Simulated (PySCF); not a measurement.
# Sn³⁺: changing the method

What do other methods print for Sn³⁺?

Computed with PySCF 2.14.0. Level: each script names its method and basis.

3 further runs of the same task are left out: 1 for a known fault of the program, 2 that didn't finish.

### Step 1. The atom

Sn³⁺: 1 atom, charge 3, spin multiplicity 2.

### Step 2. Base script

File input.py:

```python
from pyscf import gto, scf, mp

mol = gto.M(
    atom='Sn 0 0 0',
    basis='ano-rcc-vdzp',
    charge=3,
    spin=1,
    verbose=4,
)
mf = scf.UHF(mol)
mf = mf.sfx2c1e()
mf.kernel()
mp.MP2(mf, frozen=18).kernel()
mf.dip_moment()
print('orbital energies (hartree):', [e[max(0, n-3):n+3].round(4) for e, n in zip(mf.mo_energy, mol.nelec)])
```

Run with:

```bash
python input.py
```

The log of the run:

```text
PySCF version 2.14.0

[INPUT] verbose = 4
[INPUT] num. atoms = 1
[INPUT] num. electrons = 47
[INPUT] charge = 3
[INPUT] spin (= nelec alpha-beta = 2S) = 1
[INPUT] symmetry False subgroup None
[INPUT] Mole.unit = angstrom
[INPUT] Symbol           X                Y                Z      unit          X                Y                Z       unit  Magmom
[INPUT]  1 Sn     0.000000000000   0.000000000000   0.000000000000 AA    0.000000000000   0.000000000000   0.000000000000 Bohr   0.0

nuclear repulsion = 0
number of shells = 4
number of NR pGTOs = 179
number of NR cGTOs = 43
basis = ano-rcc-vdzp
ecp = {}

******** <class 'pyscf.x2c.sfx2c1e.sfX2C1eUHF'> ********
method = sfX2C1eUHF
initial guess = minao
damping factor = 0
level_shift factor = 0
DIIS = <class 'pyscf.scf.diis.CDIIS'>
diis_start_cycle = 1
diis_space = 8
diis_damp = 0
SCF conv_tol = 1e-09
SCF conv_tol_grad = None
SCF max_cycles = 50
direct_scf = True
direct_scf_tol = 1e-13
number electrons alpha = 24  beta = 23

******** <class 'pyscf.x2c.sfx2c1e.SpinFreeX2CHelper'> ********
approx = 1e
xuncontract = 1
Set gradient conv threshold to 3.16228e-05
init E= -6173.51971485195
[... the frontier-level lines of each cycle are left out ...]

cycle= 1 E= -6171.87062794577  delta_E= 1.65  |g|= 0.262  |ddm|= 1.29
cycle= 2 E= -6171.90505091436  delta_E= -0.0344  |g|= 0.0977  |ddm|= 0.223
cycle= 3 E= -6171.90778972092  delta_E= -0.00274  |g|= 0.0148  |ddm|= 0.0404
cycle= 4 E= -6171.90800852055  delta_E= -0.000219  |g|= 0.00165  |ddm|= 0.0199
cycle= 5 E= -6171.90801052603  delta_E= -2.01e-06  |g|= 0.000153  |ddm|= 0.00192
cycle= 6 E= -6171.9080105369  delta_E= -1.09e-08  |g|= 2.12e-05  |ddm|= 9.74e-05
cycle= 7 E= -6171.90801053716  delta_E= -2.62e-10  |g|= 8.33e-07  |ddm|= 1.8e-05
Extra cycle  E= -6171.90801053716  delta_E= -4.55e-12  |g|= 1.96e-07  |ddm|= 5.29e-07
converged SCF energy = -6171.90801053716  <S^2> = 0.75048562  2S+1 = 2.0004856

******** <class 'pyscf.mp.ump2.UMP2'> ********
nocc = (np.int64(6), np.int64(5)), nmo = (25, 25)
frozen orbitals 18
E(UMP2) = -6172.19282136858  E_corr = -0.284810831412115
E(SCS-UMP2) = -6172.15096294989  E_corr = -0.242952412724427
E_corr(same-spin) = -0.11402375188859
E_corr(oppo-spin) = -0.170787079523525
Dipole moment(X, Y, Z, Debye): -0.00000,  0.00000,  0.00000
orbital energies (hartree): [array([-2.3836, -2.3836, -1.4453, -0.8308, -0.8308, -0.8308]), array([-2.373 , -2.373 , -2.373 , -1.0408, -0.7544, -0.7544])]
```

It took 4.1 s on 1 thread, shared host.

It gives: E(SCF) = -6171.908011 Eh, 7 cycles, E(MP2) − E(SCF) = -0.28481 Eh, ⟨S²⟩ = 0.750.

(Part 1 of 3 ends here.)
